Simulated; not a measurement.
**H started on an O site in perovskite SrZrO3, 40 atoms, charge −1**

Aim: let the atoms about the defect relax, then read the frontier levels by PBEsol and HSE06.

Program: an electronic-structure code, PAW, plane waves. These are calculated values, not measurements.

### 1 The system as built

40 atoms (8 Sr, 8 Zr, 23 O, 1 H); a = 8.260 Å, b = 8.260 Å, c = 8.260 Å, α = 90.00°, β = 90.00°, γ = 90.00°. All atoms were shaken off their sites by about 0.02 Å along each axis. Defect site 1: (0.250, 0.250, 0.500).

Steps to follow: (2) PBEsol relaxation at the single k point (¼, ¼, ¼), on 8 threads of Arm Neoverse-V1; (3) HSE06 single point at the single k point (¼, ¼, ¼), on 8 threads of Arm Neoverse-V1.

### 2 PBEsol relaxation in the fixed cell

in.yaml

```yaml
crystal:
  lattice:
    - [8.260000, 0.000000, 0.000000]
    - [0.000000, 8.260000, 0.000000]
    - [0.000000, 0.000000, 8.260000]
  atoms:
    - { symbol: Sr, position: [0.003179, 0.999229, 0.001905] }
    - { symbol: Sr, position: [0.998172, 0.002865, 0.502869] }
    - { symbol: Sr, position: [0.002877, 0.498308, 0.997266] }
    - { symbol: Sr, position: [0.998300, 0.503837, 0.499223] }
    - { symbol: Sr, position: [0.498319, 0.002606, 0.996979] }
    - { symbol: Sr, position: [0.498555, 0.999375, 0.500225] }
    - { symbol: Sr, position: [0.499439, 0.499688, 0.999807] }
    - { symbol: Sr, position: [0.498331, 0.500377, 0.498079] }
    - { symbol: Zr, position: [0.250676, 0.248602, 0.249872] }
    - { symbol: Zr, position: [0.250323, 0.258321, 0.750823] }
    - { symbol: Zr, position: [0.247988, 0.749680, 0.249695] }
    - { symbol: Zr, position: [0.251884, 0.749306, 0.752893] }
    - { symbol: Zr, position: [0.749928, 0.248005, 0.251702] }
    - { symbol: Zr, position: [0.751982, 0.247644, 0.751144] }
    - { symbol: Zr, position: [0.754559, 0.754281, 0.248500] }
    - { symbol: Zr, position: [0.748894, 0.748873, 0.751101] }
    - { symbol: O, position: [0.248259, 0.249754, 0.000788] }
    - { symbol: O, position: [0.251328, 0.751419, 0.996923] }
    - { symbol: O, position: [0.252852, 0.757123, 0.500859] }
    - { symbol: O, position: [0.749306, 0.246464, 0.999429] }
    - { symbol: O, position: [0.749706, 0.252148, 0.498513] }
    - { symbol: O, position: [0.750342, 0.751005, 0.998587] }
    - { symbol: O, position: [0.749720, 0.751580, 0.501760] }
    - { symbol: O, position: [0.002966, 0.249896, 0.251416] }
    - { symbol: O, position: [0.997599, 0.250126, 0.748639] }
    - { symbol: O, position: [0.001835, 0.749763, 0.251769] }
    - { symbol: O, position: [0.001583, 0.747292, 0.745091] }
    - { symbol: O, position: [0.499537, 0.249451, 0.250779] }
    - { symbol: O, position: [0.499067, 0.250433, 0.748977] }
    - { symbol: O, position: [0.501965, 0.748134, 0.249998] }
    - { symbol: O, position: [0.499209, 0.752404, 0.751633] }
    - { symbol: O, position: [0.251561, 0.003031, 0.249225] }
    - { symbol: O, position: [0.249135, 0.001275, 0.747186] }
    - { symbol: O, position: [0.247600, 0.500178, 0.250907] }
    - { symbol: O, position: [0.247963, 0.503583, 0.747182] }
    - { symbol: O, position: [0.754252, 0.003871, 0.251314] }
    - { symbol: O, position: [0.752417, 0.996302, 0.751459] }
    - { symbol: O, position: [0.749127, 0.501695, 0.246409] }
    - { symbol: O, position: [0.752669, 0.500450, 0.745807] }
    - { symbol: H, position: [0.252574, 0.252769, 0.502873] }
  symmetry: { detect: false }
kpoints:
  mp_grid: { grid: [1, 1, 1], shift: [0.25, 0.25, 0.25] }
hamiltonian:
  xc: pbesol
total_charge: -1
scf:
  occupations: { method: fermi_dirac, width: 0.01 }
relax:
  f_tol: 0.03
  max_steps: 80
  escape_saddle: false
  adjacent_minimum: "off"
output:
  forces: true
  eigenvalues: true
  populations: true
  charged_corrections: { epsilon: 30 }
```

Launch:

```bash
dft run in.yaml --threads 8 --pin off --max-ram 17100MiB --runs-dir r --events-out ev --progress --plain
```

Standard output:

```text
Pseudopotentials: kind: paw
Functional definition: PBEsol
  exchange = pbesol_x
  correlation = pbesol_c
Crystal: 40 atoms, lattice volume = 563.560 Å³
Basis set: ecut = 420 eV, 11067 PW (Γ), exchange–correlation on 120×120×120 points (8 copies of the dense FFT grid, shifted against one another)
Bands: 198, of which v1, the nominal top of the filled ones, is band 158 counted from 1 (157 counted from 0)
Symmetry: 1 space group operations
k-points: 1
Non-local potential: Sr, projectors of the file, l = 0: 3, l = 1: 2, l = 2: 2
Non-local potential: Zr, projectors of the file, l = 0: 3, l = 1: 2, l = 2: 2, l = 3: 2
Non-local potential: O, projectors of the file, l = 0: 2, l = 1: 2, l = 2: 1
Non-local potential: H, projectors of the file, l = 0: 2, l = 1: 1
PAW form: soft (Blöchl's): semilocal exchange-correlation on the pseudo side does not see the compensation charge
PAW frozen core: Sr, regenerated for the run's functional, and the local potential with it (the file was generated under x = pbe(κ = 0.804, μ = 0.2195149727645171), c = pbe(β = 0.06672455060314922))
PAW frozen core: Zr, regenerated for the run's functional, and the local potential with it (the file was generated under x = pbe(κ = 0.804, μ = 0.2195149727645171), c = pbe(β = 0.06672455060314922))
PAW frozen core: O, regenerated for the run's functional, and the local potential with it (the file was generated under x = pbe(κ = 0.804, μ = 0.2195149727645171), c = pbe(β = 0.06672455060314922))
PAW one-centre angular grid: Sr, 110 points (default); XC on 64 Gauss nodes
PAW one-centre angular grid: Zr, 590 points (default); XC on 64 Gauss nodes
PAW one-centre angular grid: O, 110 points (default); XC on 64 Gauss nodes
PAW one-centre angular grid: H, 110 points (default); XC on 64 Gauss nodes
Initial density: superposition of atomic densities (neutral atoms scaled as one to the charged cell's electrons: chi_scale 0, normalization atom), corrected by the library's trained network
Initial wavefunctions: pseudopotential atomic-orbital guess
Functional: x = pbesol(κ = 0.804, μ = 0.12345679012345678), c = pbesol(β = 0.046)
SCF iter   1: F=—  HF=-73938.184407 eV  |F-HF|=—  |Δ(HF+E_count)|=         —  Δρ=2.72e-2  dr2=5.56e0  ethr=1.77e-3  ⟨swp⟩=9.0  Hψ=1027  notcnv=0  defer=13
preconditioner: auto → Resta (q_TF=auto, 2.478 Å⁻¹)  ε∞=4.4  [insulator: Δε(μ)=0.070 eV  Ē_g=12.975 eV  σ=0.010 eV  W_gap=0.94  n_scr=146 (ndim 8)  ℏωp=24.0 eV  f_vac=0.001  D(μ)=11.17/eV (n_scr^D=80)  ε∞_Penn≈4.4]
SCF iter   2: F=—  HF=-73937.104977 eV  |F-HF|=—  |Δ(HF+E_count)|=    1.08e0  Δρ=6.77e-3  dr2=7.79e-1  ethr=1.76e-3  ⟨swp⟩=3.0  Hψ=303  notcnv=0  defer=33
SCF iter   3: F=—  HF=-73936.956534 eV  |F-HF|=—  |Δ(HF+E_count)|=   1.48e-1  Δρ=2.45e-3  dr2=6.38e-2  ethr=2.47e-4  ⟨swp⟩=3.0  Hψ=249  notcnv=0  defer=33
SCF iter   4: F=—  HF=-73936.945075 eV  |F-HF|=—  |Δ(HF+E_count)|=   1.15e-2  Δρ=1.50e-3  dr2=1.91e-2  ethr=2.02e-5  ⟨swp⟩=3.0  Hψ=242  notcnv=0  defer=33
SCF iter   5: F=—  HF=-73936.943489 eV  |F-HF|=—  |Δ(HF+E_count)|=   1.59e-3  Δρ=9.20e-4  dr2=6.62e-3  ethr=6.03e-6  ⟨swp⟩=2.0  Hψ=173  notcnv=0  defer=33
SCF iter   6: F=—  HF=-73936.943129 eV  |F-HF|=—  |Δ(HF+E_count)|=   3.60e-4  Δρ=3.04e-4  dr2=7.14e-4  ethr=2.10e-6  ⟨swp⟩=1.0  Hψ=165  notcnv=0  defer=33
SCF iter   7: F=—  HF=-73936.943073 eV  |F-HF|=—  |Δ(HF+E_count)|=   5.58e-5  Δρ=9.18e-5  dr2=6.88e-5  ethr=2.26e-7  ⟨swp⟩=2.0  Hψ=228  notcnv=0  defer=33
SCF iter   8: F=-73936.943066 eV  HF=-73936.943068 eV  |F-HF|=2.43e-6  |Δ(HF+E_count)|=   5.24e-6  Δρ=2.77e-5  dr2=5.15e-6  ethr=7.12e-9  ⟨swp⟩=19.0  Hψ=1432  notcnv=0
SCF 1 converged in 8 iterations: F = -73936.943066 eV  dr2 = 5.15e-6
relax step   1: F+E_penalty+E_count = -73936.94306554 eV  Δ(F+E_penalty+E_count) = +0.000e0 eV  max|allowed force component| = 1.257e0 eV/Å  Δτ_max = 0.0000 Å  (8 SCF iters, dr2 threshold 2.25e-5 eV, accepted)
[... from here on, the SCF cycles and remarks between the steps are left out ...]
relax step   2: F+E_penalty+E_count = -73937.02147478 eV  Δ(F+E_penalty+E_count) = -7.841e-2 eV  max|allowed force component| = 1.005e0 eV/Å  Δτ_max = 0.1948 Å  (6 SCF iters, dr2 threshold 9.88e-5 eV, accepted)
relax step   3: F+E_penalty+E_count = -73937.20122668 eV  Δ(F+E_penalty+E_count) = -1.798e-1 eV  max|allowed force component| = 3.490e-1 eV/Å  Δτ_max = 0.0926 Å  (6 SCF iters, dr2 threshold 6.32e-5 eV, accepted)
relax step   4: F+E_penalty+E_count = -73937.21870282 eV  Δ(F+E_penalty+E_count) = -1.748e-2 eV  max|allowed force component| = 1.749e-1 eV/Å  Δτ_max = 0.0293 Å  (6 SCF iters, dr2 threshold 1.47e-5 eV, accepted)
relax step   5: F+E_penalty+E_count = -73937.23746185 eV  Δ(F+E_penalty+E_count) = -1.876e-2 eV  max|allowed force component| = 1.280e-1 eV/Å  Δτ_max = 0.0908 Å  (6 SCF iters, dr2 threshold 3.69e-6 eV, accepted)
relax step   6: F+E_penalty+E_count = -73937.26505605 eV  Δ(F+E_penalty+E_count) = -2.759e-2 eV  max|allowed force component| = 3.201e-1 eV/Å  Δτ_max = 0.1968 Å  (7 SCF iters, dr2 threshold 4.12e-6 eV, accepted)
relax step   7: F+E_penalty+E_count = -73937.29937628 eV  Δ(F+E_penalty+E_count) = -3.432e-2 eV  max|allowed force component| = 6.181e-1 eV/Å  Δτ_max = 0.1951 Å  (6 SCF iters, dr2 threshold 5.49e-5 eV, accepted)
relax step   8: F+E_penalty+E_count = -73937.35752434 eV  Δ(F+E_penalty+E_count) = -5.815e-2 eV  max|allowed force component| = 7.410e-1 eV/Å  Δτ_max = 0.1947 Å  (6 SCF iters, dr2 threshold 1.00e-4 eV, accepted)
relax step   9: F+E_penalty+E_count = -73937.53422007 eV  Δ(F+E_penalty+E_count) = -1.767e-1 eV  max|allowed force component| = 9.859e-1 eV/Å  Δτ_max = 0.1768 Å  (6 SCF iters, dr2 threshold 1.00e-4 eV, accepted)
relax step  10: F+E_penalty+E_count = -73938.02739495 eV  Δ(F+E_penalty+E_count) = -4.932e-1 eV  max|allowed force component| = 1.191e0 eV/Å  Δτ_max = 0.1927 Å  (7 SCF iters, dr2 threshold 1.00e-4 eV, accepted)
relax step  11: F+E_penalty+E_count = -73938.47061116 eV  Δ(F+E_penalty+E_count) = -4.432e-1 eV  max|allowed force component| = 6.955e-1 eV/Å  Δτ_max = 0.1956 Å  (6 SCF iters, dr2 threshold 1.00e-4 eV, accepted)
relax step  12: F+E_penalty+E_count = -73938.79901717 eV  Δ(F+E_penalty+E_count) = -3.284e-1 eV  max|allowed force component| = 3.054e-1 eV/Å  Δτ_max = 0.1946 Å  (6 SCF iters, dr2 threshold 1.00e-4 eV, accepted)
relax step  13: F+E_penalty+E_count = -73938.95956816 eV  Δ(F+E_penalty+E_count) = -1.606e-1 eV  max|allowed force component| = 1.914e-1 eV/Å  Δτ_max = 0.2000 Å  (6 SCF iters, dr2 threshold 1.80e-5 eV, accepted)
relax step  14: F+E_penalty+E_count = -73939.09669489 eV  Δ(F+E_penalty+E_count) = -1.371e-1 eV  max|allowed force component| = 1.673e-1 eV/Å  Δτ_max = 0.1971 Å  (6 SCF iters, dr2 threshold 7.07e-6 eV, accepted)
relax step  15: F+E_penalty+E_count = -73939.23036202 eV  Δ(F+E_penalty+E_count) = -1.337e-1 eV  max|allowed force component| = 1.427e-1 eV/Å  Δτ_max = 0.2000 Å  (6 SCF iters, dr2 threshold 1.10e-5 eV, accepted)
relax step  16: F+E_penalty+E_count = -73939.29842451 eV  Δ(F+E_penalty+E_count) = -6.806e-2 eV  max|allowed force component| = 2.450e-1 eV/Å  Δτ_max = 0.1969 Å  (6 SCF iters, dr2 threshold 1.48e-5 eV, accepted)
relax step  17: F+E_penalty+E_count = -73939.36567039 eV  Δ(F+E_penalty+E_count) = -6.725e-2 eV  max|allowed force component| = 3.252e-1 eV/Å  Δτ_max = 0.2000 Å  (6 SCF iters, dr2 threshold 4.36e-5 eV, accepted)
relax step  18: F+E_penalty+E_count = -73939.38543209 eV  Δ(F+E_penalty+E_count) = -1.976e-2 eV  max|allowed force component| = 2.587e-1 eV/Å  Δτ_max = 0.0825 Å  (6 SCF iters, dr2 threshold 1.00e-4 eV, accepted)
relax step  19: F+E_penalty+E_count = -73939.39662774 eV  Δ(F+E_penalty+E_count) = -1.120e-2 eV  max|allowed force component| = 1.969e-1 eV/Å  Δτ_max = 0.1686 Å  (6 SCF iters, dr2 threshold 4.23e-5 eV, accepted)
relax step  20: F+E_penalty+E_count = -73939.41454888 eV  Δ(F+E_penalty+E_count) = -1.792e-2 eV  max|allowed force component| = 1.686e-1 eV/Å  Δτ_max = 0.0536 Å  (6 SCF iters, dr2 threshold 2.25e-5 eV, accepted)
relax step  21: F+E_penalty+E_count = -73939.42063556 eV  Δ(F+E_penalty+E_count) = -6.087e-3 eV  max|allowed force component| = 1.246e-1 eV/Å  Δτ_max = 0.2000 Å  (6 SCF iters, dr2 threshold 1.65e-5 eV, accepted)
relax step  22: F+E_penalty+E_count = -73939.43325419 eV  Δ(F+E_penalty+E_count) = -1.262e-2 eV  max|allowed force component| = 8.746e-2 eV/Å  Δτ_max = 0.0268 Å  (6 SCF iters, dr2 threshold 8.47e-6 eV, accepted)
relax step  23: F+E_penalty+E_count = -73939.44118590 eV  Δ(F+E_penalty+E_count) = -7.932e-3 eV  max|allowed force component| = 8.870e-2 eV/Å  Δτ_max = 0.0966 Å  (6 SCF iters, dr2 threshold 3.77e-6 eV, accepted)
relax step  24: F+E_penalty+E_count = -73939.45727528 eV  Δ(F+E_penalty+E_count) = -1.609e-2 eV  max|allowed force component| = 9.525e-2 eV/Å  Δτ_max = 0.1953 Å  (6 SCF iters, dr2 threshold 3.88e-6 eV, accepted)
relax step  25: F+E_penalty+E_count = -73939.47245570 eV  Δ(F+E_penalty+E_count) = -1.518e-2 eV  max|allowed force component| = 1.558e-1 eV/Å  Δτ_max = 0.1984 Å  (6 SCF iters, dr2 threshold 9.07e-6 eV, accepted)
relax step  26: F+E_penalty+E_count = -73939.48891531 eV  Δ(F+E_penalty+E_count) = -1.646e-2 eV  max|allowed force component| = 1.825e-1 eV/Å  Δτ_max = 0.1129 Å  (6 SCF iters, dr2 threshold 2.43e-5 eV, accepted)
relax step  27: F+E_penalty+E_count = -73939.50943575 eV  Δ(F+E_penalty+E_count) = -2.052e-2 eV  max|allowed force component| = 1.067e-1 eV/Å  Δτ_max = 0.0780 Å  (6 SCF iters, dr2 threshold 3.33e-5 eV, accepted)
relax step  28: F+E_penalty+E_count = -73939.51866686 eV  Δ(F+E_penalty+E_count) = -9.231e-3 eV  max|allowed force component| = 9.230e-2 eV/Å  Δτ_max = 0.0482 Å  (6 SCF iters, dr2 threshold 3.89e-6 eV, accepted)
relax step  29: F+E_penalty+E_count = -73939.52356293 eV  Δ(F+E_penalty+E_count) = -4.896e-3 eV  max|allowed force component| = 9.484e-2 eV/Å  Δτ_max = 0.0414 Å  (6 SCF iters, dr2 threshold 2.91e-6 eV, accepted)
relax step  30: F+E_penalty+E_count = -73939.51958281 eV  Δ(F+E_penalty+E_count) = +3.980e-3 eV  max|allowed force component| = 2.470e-1 eV/Å  Δτ_max = 0.0300 Å  (6 SCF iters, dr2 threshold 6.73e-6 eV, rejected (line search))
relax step  31: F+E_penalty+E_count = -73939.52676097 eV  Δ(F+E_penalty+E_count) = -3.198e-3 eV  max|allowed force component| = 4.712e-2 eV/Å  Δτ_max = 0.0143 Å  (6 SCF iters, accepted)
relax step  32: F+E_penalty+E_count = -73939.52604679 eV  Δ(F+E_penalty+E_count) = +7.142e-4 eV  max|allowed force component| = 4.229e-2 eV/Å  Δτ_max = 0.0212 Å  (6 SCF iters, rejected (line search))
relax step  33: F+E_penalty+E_count = -73939.52797756 eV  Δ(F+E_penalty+E_count) = -1.217e-3 eV  max|allowed force component| = 2.424e-2 eV/Å  Δτ_max = 0.0104 Å  (6 SCF iters, accepted)
SCF converged after 6 iterations
Free energy (F): -73939.527978 eV
Harris-Foulkes:  -73939.527978 eV  (|F-HF|=3.61e-9)
Internal energy: -73939.527949 eV  (E = F + TS)
E sigma→0 (E₀):  -73939.527963 eV
Entropy (-TS):   -0.000029 eV (-0.001 meV/atom)
Fermi energy:    12.573099 eV
--- Per-component energies (eV) ---
  E_band       = -1392.763219
  E_kinetic    = 8698.398065
  E_local      = -17829.357866  (includes V_loc(G=0)·N_el)
  E_nonlocal   = 3360.450220
  E_hartree    = 5595.180669
  E_xc         = -4375.245398
  E_vxc        = -5021.050030  (∫ρ·V_xc dr)
  E_paw        = -47849.414968  (= ΣΔE_a)
  E_vpaw       = -1791.621035  (= ΣTr[D̂ρ^β])
  E_aug_tail   = 0.055378  (compensation charges beyond the density's cutoff)
  E_ewald      = -21542.806215
  E_core_change = 3.212165  (= ΣΔE_core)
  E_smearing   = -0.000029  (= −TS)
  E_closure    = -0.000000  (closes the sum)
  E_deformation_potential = -19.061622  (in the stress; not in F)
  Σ components = -73939.527978   (vs F -73939.527978, Δ=0.00e0)
--- Forces (eV/Å), atoms counted from 1 ---
  atom   1  Sr    -0.00705292     0.00410658    -0.00283071
  atom   2  Sr    -0.00154968     0.00335029     0.00081883
  atom   3  Sr     0.00393050    -0.00226328    -0.00066686
  atom   4  Sr     0.00802428    -0.00112270    -0.00390624
  atom   5  Sr     0.00478946     0.00209667     0.00083914
  atom   6  Sr    -0.00421878     0.00189551    -0.00457459
  atom   7  Sr     0.00750191    -0.00309396     0.00190882
  atom   8  Sr    -0.00226857     0.00267807    -0.00321070
  atom   9  Zr     0.01335110     0.00126232     0.01673949
  atom  10  Zr     0.01628363     0.01103494    -0.01510983
  atom  11  Zr     0.01392449     0.00803758     0.00375683
  atom  12  Zr     0.00504928     0.00406532     0.00752820
  atom  13  Zr     0.01008212    -0.00173294     0.00398364
  atom  14  Zr     0.02424286    -0.00615404    -0.00256569
  atom  15  Zr     0.00372219     0.00645610    -0.00920955
  atom  16  Zr     0.00884645     0.00145409    -0.00046829
  atom  17  O     -0.00345119     0.00341862    -0.01882111
  atom  18  O     -0.00058035    -0.00229725    -0.00263115
  atom  19  O     -0.00256273    -0.00261845    -0.00441855
  atom  20  O     -0.00485258     0.00018213     0.00063779
  atom  21  O     -0.00077929     0.00050891     0.00266393
  atom  22  O     -0.00447112    -0.00085320     0.00735888
  atom  23  O      0.00444383    -0.00172237     0.00903396
  atom  24  O     -0.01133958     0.00084484    -0.00318881
  atom  25  O     -0.02323002    -0.00172334     0.01265758
  atom  26  O     -0.00691064    -0.00067762     0.00216502
  atom  27  O     -0.01169283     0.00064217    -0.00107952
  atom  28  O     -0.00429443    -0.00657923     0.00539393
  atom  29  O     -0.01513891     0.00092990    -0.00343438
  atom  30  O     -0.01258162    -0.00705233    -0.00024836
  atom  31  O     -0.00870561     0.00216272    -0.00189003
  atom  32  O      0.00158884     0.00165322     0.00279016
  atom  33  O      0.01215269    -0.00686588    -0.00543361
  atom  34  O     -0.00533456    -0.01336131     0.00276203
  atom  35  O     -0.00879351    -0.01153194     0.00338157
  atom  36  O      0.00328569    -0.00269098    -0.00426006
  atom  37  O     -0.00113456    -0.00050890    -0.00318537
  atom  38  O     -0.00277845     0.00671933     0.00093835
  atom  39  O      0.00331932     0.00585005    -0.00603387
  atom  40  H     -0.00078021     0.00348410     0.01180770
  max |Σ_I F_I| component: 3.65e-5 eV/Å
--- Charged-cell corrections in eV (Makov–Payne, q = -1.000 e, ε = 30.000) ---
  F (periodic)     = -73939.527978  (uncorrected; the corrections below are reported, never added to it)
  E_corr1          = +0.082438  (monopole, q²α_M/2εL)
  F Makov-Payne    = -73939.445540  (F + E_corr1; no measured alignment; for a localised charge, not one spread in a band: unchecked)
--- Band table (eV) ---
  k-point 0: bands = [... 146 lower levels ..., "7.9395", "7.9722", "7.9919", "8.0286", "8.0785", "8.1796", "8.2216", "8.2911", "8.3159", "8.3468", "8.3598", "12.4771", "12.6691", "12.7894", "12.8422", "12.9425", "13.0047", "13.2685", "13.3979", "13.6913", "13.7092", "13.7878", "13.8184", "13.8983", ... 28 higher levels ...]
--- Relaxed structure (33 steps of the walk, 31 accepted, 0 SCFs on fresh bases) ---
  F+E_penalty+E_count = -73939.52797756 eV   max|allowed force component| = 2.424e-2 eV/Å
  atoms:
    - { symbol: Sr, position: [0.019791458878090366, 1.0012590946579085, -0.021869255290314967] }
    - { symbol: Sr, position: [1.0165417870931266, -0.006353361253937749, 0.48047478797659315] }
[... 5 atoms left out ...]
    - { symbol: Sr, position: [0.48673397382918304, 0.5062215031678953, 0.5203030298143793] }
    - { symbol: Zr, position: [0.24862228912534987, 0.2518920436136549, 0.245748751608757] }
    - { symbol: Zr, position: [0.24712855004769047, 0.25206678679579075, 0.7537564653239004] }
[... 13 atoms left out ...]
    - { symbol: O, position: [0.000950165874148816, 0.2913799998604975, 0.2917879341296743] }
[... 3 atoms left out ...]
    - { symbol: O, position: [0.4980590853533618, 0.20730725673771644, 0.2152952325020387] }
    - { symbol: O, position: [0.5015892718334853, 0.28719182160110324, 0.7894753274314876] }
[... 2 atoms left out ...]
    - { symbol: O, position: [0.20201868275736143, -0.000592771011693547, 0.22633506113595123] }
    - { symbol: O, position: [0.2812835793215288, 0.001340408176396094, 0.7911425626240829] }
[... 6 atoms left out ...]
    - { symbol: H, position: [0.29481179618593856, 0.21557531423345747, 0.49957102249115004] }
--- Löwdin populations: 40 sites ---
  site symbol       q [e]
     0     Sr      8.2664
     1     Sr      8.2824
     2     Sr      8.2661
     3     Sr      8.2723
     4     Sr      8.2657
     5     Sr      8.2790
     6     Sr      8.2707
     7     Sr      8.2832
     8     Zr     11.0581
     9     Zr     11.0299
    10     Zr     10.8801
    11     Zr     10.8545
    12     Zr     10.8699
    13     Zr     10.8498
    14     Zr     10.8511
    15     Zr     10.8396
    16      O      6.8078
    17      O      6.8796
    18      O      6.8809
    19      O      6.8796
    20      O      6.8801
    21      O      6.8739
    22      O      6.8846
    23      O      6.8701
    24      O      6.8716
    25      O      6.8818
    26      O      6.8793
    27      O      6.8812
    28      O      6.8741
    29      O      6.8828
    30      O      6.8808
    31      O      6.8732
    32      O      6.8797
    33      O      6.8852
    34      O      6.8752
    35      O      6.8835
    36      O      6.8801
    37      O      6.8853
    38      O      6.8872
    39      H      1.4056
  spilling = 0.009551 (of n_electrons = 316.000000)
```

Wall time 2.3 min (8 threads of Arm Neoverse-V1, shared host); peak memory 1 GiB.

The walk, one in 2:

| accepted step | energy change (eV) | largest force component (eV/Å) | SCF cycles |
| --- | --- | --- | --- |
| 1 | 0.000 | 1.257 | 8 |
| 3 | -0.258 | 0.349 | 6 |
| 5 | -0.294 | 0.128 | 6 |
| 7 | -0.356 | 0.618 | 6 |
| 9 | -0.591 | 0.986 | 6 |
| 11 | -1.528 | 0.695 | 6 |
| 13 | -2.017 | 0.191 | 6 |
| 15 | -2.287 | 0.143 | 6 |
| 17 | -2.423 | 0.325 | 6 |
| 19 | -2.454 | 0.197 | 6 |
| 21 | -2.478 | 0.125 | 6 |
| 23 | -2.498 | 0.089 | 6 |
| 25 | -2.529 | 0.156 | 6 |
| 27 | -2.566 | 0.107 | 6 |
| 29 | -2.580 | 0.095 | 6 |
| 31 | -2.585 | 0.024 | 6 |

Largest shifts, less the median shift:

| atom | shift (Å) | dx | dy | dz |
| --- | --- | --- | --- | --- |
| O22 | 0.479 | 0.355 | 0.321 | 0.018 |
| H40 | 0.476 | 0.359 | -0.311 | -0.027 |
| O34 | 0.476 | 0.428 | 0.004 | 0.208 |
| O24 | 0.476 | -0.006 | 0.339 | 0.334 |
| O31 | 0.476 | 0.031 | -0.357 | 0.313 |
| O30 | 0.472 | -0.002 | 0.334 | -0.334 |
| O25 | 0.470 | 0.026 | -0.330 | -0.334 |
| O39 | 0.469 | 0.391 | 0.001 | 0.259 |

The shell about the placed atom H40 (Å):

| atom | before (Å) | after (Å) | own shift (Å) |
| --- | --- | --- | --- |
| Zr9 | 2.090 | 2.152 | 0.047 |
| Zr10 | 2.049 | 2.157 | 0.063 |
| Sr6 | 2.917 | 2.600 | 0.253 |
| Sr8 | 2.882 | 2.882 | 0.213 |
| O28 | 2.915 | 2.887 | 0.455 |
| O35 | 2.892 | 2.915 | 0.463 |
| Sr2 | 2.946 | 2.944 | 0.251 |
| O32 | 2.940 | 2.978 | 0.452 |

Top filled level 12.477 eV, lowest empty level 12.669 eV: 0.19 eV apart at the single k point (¼, ¼, ¼).

(Part 1 of 2 ends here.)
